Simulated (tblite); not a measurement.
# AlSi2H7SO (SMILES [OH][Al]([SiH3])[SiH2]S): GFN2-xTB (ALPB aniline)

What is the vertical electron affinity of AlSi2H7SO at GFN2-xTB (ALPB aniline)? 

Program for the calculation: tblite 0.8.0.

10 further runs of the same task are left out: 2 that didn't finish, 8 set aside as unsound or not needed.

## Step 1: The structure to begin with

The species is AlSi2H7SO (12 atoms), meant as a singlet with charge 0. SMILES: `[OH][Al]([SiH3])[SiH2]S`. Geometry: a rough force-field guess. This is one conformer, not always the lowest.

Bond lengths: O1–Al2 1.784 Å, Al2–Si3 2.326 Å, Al2–Si4 2.357 Å, Si4–S5 2.160 Å, O1–H6 1.042 Å, Si3–H7 1.504 Å, Si3–H8 1.447 Å, Si3–H9 1.454 Å, Si4–H10 1.401 Å, Si4–H11 1.534 Å, S5–H12 1.438 Å. Some angles: O1–Al2–Si3 118.8°, O1–Al2–Si4 123.1°, Si3–Al2–Si4 118.1°, Al2–Si4–S5 109.3°, Al2–O1–H6 106.2°, Al2–Si3–H7 111.2°, Al2–Si3–H8 112.3°, Al2–Si3–H9 111.5°, Al2–Si4–H10 111.0°, Al2–Si4–H11 106.4°.

## Step 2: Energy and gradient at GFN2-xTB (ALPB aniline)

Input file calc.py:

```python
# GFN2-xTB energy and gradient with ASE
import json
import numpy as np
from ase.io.zmatrix import parse_zmatrix
from tblite.ase import TBLite
from ase.units import Hartree
from ase.units import Debye

atoms = parse_zmatrix("""
O
Al 1 1.783615
Si 2 2.326228 1 118.8299
Si 2 2.357079 1 123.11865 3 179.94134
S 4 2.159824 2 109.25414 1 -118.18731
H 1 1.041781 2 106.17324 3 93.52847
H 3 1.504391 2 111.22448 1 -61.98777
H 3 1.447311 7 107.71188 2 -123.49546
H 3 1.454389 8 107.76354 7 113.99143
H 4 1.401148 5 112.07663 2 123.40892
H 4 1.533744 10 110.77847 5 -119.61912
H 5 1.438087 4 89.30681 10 62.43886
""")
start = atoms.get_positions()

atoms.calc = TBLite(
    method="GFN2-xTB",
    charge=0,
    max_iterations=50,
    solvation=("alpb", "aniline"),
)
print(f"Potential energy: {atoms.get_potential_energy() / Hartree:.6f} Eh")
print(f"Dipole: {np.linalg.norm(atoms.get_dipole_moment()) / Debye:.4f} D")
print("Charges:", np.round(atoms.get_charges(), 4))
print("Forces (eV/angstrom):")
for a, F in zip(atoms, atoms.get_forces()):
    print(f"{a.symbol:<2} {F[0]:11.6f} {F[1]:11.6f} {F[2]:11.6f}")
json.dump(dict(energy=atoms.get_potential_energy(), forces=atoms.get_forces().tolist(), dipole=atoms.get_dipole_moment().tolist(), charges=atoms.get_charges().tolist(),
               symbols=atoms.get_chemical_symbols(), start=start.tolist(), final=atoms.positions.tolist()), open("results.json", "w"))
```

The run is started by

```
$ python calc.py
```

Output:

```text
------------------------------------------------------------
  cycle        total energy    energy error   density error
------------------------------------------------------------
      1     -15.21921451602  -1.5311040E+01   5.0377184E-01
      2     -15.42330895700  -2.0409444E-01   2.9638225E-01
      3     -15.44163365123  -1.8324694E-02   1.8856930E-01
      4     -15.44600647755  -4.3728263E-03   6.8372647E-02
      5     -15.45230534784  -6.2988703E-03   2.9233690E-02
      6     -15.45282124171  -5.1589387E-04   1.7760544E-02
      7     -15.45285502570  -3.3783988E-05   6.7505823E-03
      8     -15.45292750165  -7.2475949E-05   3.4490765E-03
      9     -15.45293030860  -2.8069497E-06   1.3184785E-03
     10     -15.45293236673  -2.0581263E-06   1.0673294E-03
     11     -15.45293321297  -8.4624748E-07   4.1820189E-04
     12     -15.45293374993  -5.3695514E-07   1.7722670E-04
     13     -15.45293384549  -9.5558383E-08   8.8659006E-05
     14     -15.45293384804  -2.5544598E-09   2.5066450E-05
     15     -15.45293384823  -1.9380231E-10   8.9082288E-06
------------------------------------------------------------

 total:                                   0.009 sec
Potential energy: -15.452934 Eh
Dipole: 4.1814 D
Charges: [-0.5042  0.2206  0.3688  0.4301 -0.4757  0.3428 -0.1264 -0.108  -0.1215
 -0.0643 -0.0981  0.136 ]
Forces (eV/angstrom):
O     1.509869   -0.304266   -2.993118
Al   -2.788694    0.033709    0.332750
Si   -0.072666    0.808815   -0.658162
Si   -1.979092   -0.850635    0.783171
S     1.146854    1.374344   -0.363238
H     0.232772    0.147001    2.691483
H     0.162393   -0.025515    0.330333
H    -0.004562    0.501536    0.377602
H     0.524719    0.110946   -0.000772
H     1.192782   -0.536289   -1.182065
H     0.798040    0.211143    0.025207
H    -0.722415   -1.470791    0.656810
```

Run time: 0.58 s. Hardware: 1 thread of Arm Neoverse V1, shared host.

## Step 3: The doublet anion, same level

Input file run.py:

```python
# GFN2-xTB energy and gradient with ASE
import json
import numpy as np
from ase.io.zmatrix import parse_zmatrix
from tblite.ase import TBLite
from ase.units import Debye

molecule = parse_zmatrix("""
O
Al 1 1.783615
Si 2 2.326228 1 118.8299
Si 2 2.357079 1 123.11865 3 179.94134
S 4 2.159824 2 109.25414 1 -118.18731
H 1 1.041781 2 106.17324 3 93.52847
H 3 1.504391 2 111.22448 1 -61.98777
H 3 1.447311 7 107.71188 2 -123.49546
H 3 1.454389 8 107.76354 7 113.99143
H 4 1.401148 5 112.07663 2 123.40892
H 4 1.533744 10 110.77847 5 -119.61912
H 5 1.438087 4 89.30681 10 62.43886
""")
start = molecule.get_positions()

molecule.calc = TBLite(
    method="GFN2-xTB",
    charge=-1,
    multiplicity=2,
    max_iterations=50,
    solvation=("alpb", "aniline"),
)
print(f"Potential energy: {molecule.get_potential_energy():.6f} eV")
print(f"Dipole: {np.linalg.norm(molecule.get_dipole_moment()) / Debye:.4f} D")
print("Charges:", np.round(molecule.get_charges(), 4))
print("Forces (eV/angstrom):")
for a, F in zip(molecule, molecule.get_forces()):
    print(f"{a.symbol:<2} {F[0]:11.6f} {F[1]:11.6f} {F[2]:11.6f}")
json.dump(dict(energy=molecule.get_potential_energy(), forces=molecule.get_forces().tolist(), dipole=molecule.get_dipole_moment().tolist(), charges=molecule.get_charges().tolist(),
               symbols=molecule.get_chemical_symbols(), start=start.tolist(), final=molecule.positions.tolist()), open("results.json", "w"))
```

The run is started by

```
$ python run.py
```

Output:

```text
------------------------------------------------------------
  cycle        total energy    energy error   density error
------------------------------------------------------------
      1     -15.29905538650  -1.5390881E+01   5.0066712E-01
      2     -15.59319771446  -2.9414233E-01   2.1372582E-01
      3     -15.60290256103  -9.7048466E-03   1.9143844E-01
      4     -15.62470480675  -2.1802246E-02   1.3729451E-01
      5     -15.64838094260  -2.3676136E-02   8.7179803E-02
      6     -15.65156175632  -3.1808137E-03   5.2215876E-02
      7     -15.64693280350   4.6289528E-03   6.1825325E-02
      8     -15.64405543740   2.8773661E-03   9.1013156E-02
      9     -15.64340344627   6.5199113E-04   9.3359651E-02
     10     -15.65288265094  -9.4792047E-03   5.5391825E-02
     11     -15.65258903567   2.9361527E-04   4.7261016E-02
     12     -15.65217366858   4.1536709E-04   4.6555200E-02
     13     -15.65464089760  -2.4672290E-03   2.2831642E-02
     14     -15.65442496653   2.1593107E-04   2.6400349E-02
     15     -15.65505869539  -6.3372887E-04   7.4809874E-03
     16     -15.65508641839  -2.7722997E-05   5.7254741E-03
     17     -15.65509544617  -9.0277840E-06   2.3341143E-03
     18     -15.65509843894  -2.9927634E-06   1.4145063E-03
     19     -15.65509934349  -9.0455515E-07   4.5765008E-04
     20     -15.65509930904   3.4457846E-08   2.7338762E-04
     21     -15.65509933613  -2.7099711E-08   2.4245890E-04
     22     -15.65509939397  -5.7839634E-08   1.7528091E-04
     23     -15.65509941352  -1.9546553E-08   2.5759087E-05
     24     -15.65509941369  -1.6514790E-10   1.8893834E-05
------------------------------------------------------------

 total:                                   0.013 sec
Potential energy: -425.996953 eV
Dipole: 15.4845 D
Charges: [-0.567   0.089   0.3304  0.3681 -0.6637  0.2775 -0.2026 -0.1683 -0.1946
 -0.1402 -0.1969  0.0683]
Forces (eV/angstrom):
O     0.308082   -0.149925   -2.640670
Al   -2.560206   -0.545760    0.211143
Si    0.005889    0.306023   -0.720200
Si   -1.823273    0.263017    0.262517
S     1.459485    0.754943    0.237005
H     0.381314    0.157377    2.474551
H     0.261109    0.296089    0.263409
H     0.063604    0.738411    0.382412
H     0.594289    0.350712    0.020747
H     1.182230   -0.932572   -1.245618
H     0.749673    0.014231    0.079181
H    -0.622197   -1.252547    0.675523
```

Wall time 0.58 s (1 thread of Arm Neoverse V1, shared host).

## Step 4: Outcome

Level: GFN2-xTB (ALPB aniline).

| quantity | value |
| --- | --- |
| singlet AlSi2H7SO: total energy | -15.45293 Eh |
| singlet AlSi2H7SO: dipole moment | 4.18 D |
| singlet AlSi2H7SO: largest force on an atom | 3.366 eV/Å |
| doublet anion: total energy | -15.65510 Eh |
| doublet anion: largest force on an atom | 2.663 eV/Å |
| vertical electron affinity (to the doublet anion) | 5.501 eV |

In words: At fixed nuclei the extra electron is bound by 5.50 eV (127 kcal/mol). The largest force (singlet AlSi2H7SO) is 3.37 eV/Å: the shape isn't a stationary point for this species at this level. A minimal valence basis can't be trusted even for the sign of an electron affinity. xTB total energies overstate such differences by several eV unless an empirical shift is taken off; none is applied here. Mulliken charges (singlet AlSi2H7SO) run from -0.50 on O1 to +0.43 on Si4. Mulliken charges (doublet anion) run from -0.66 on S5 to +0.37 on Si4.
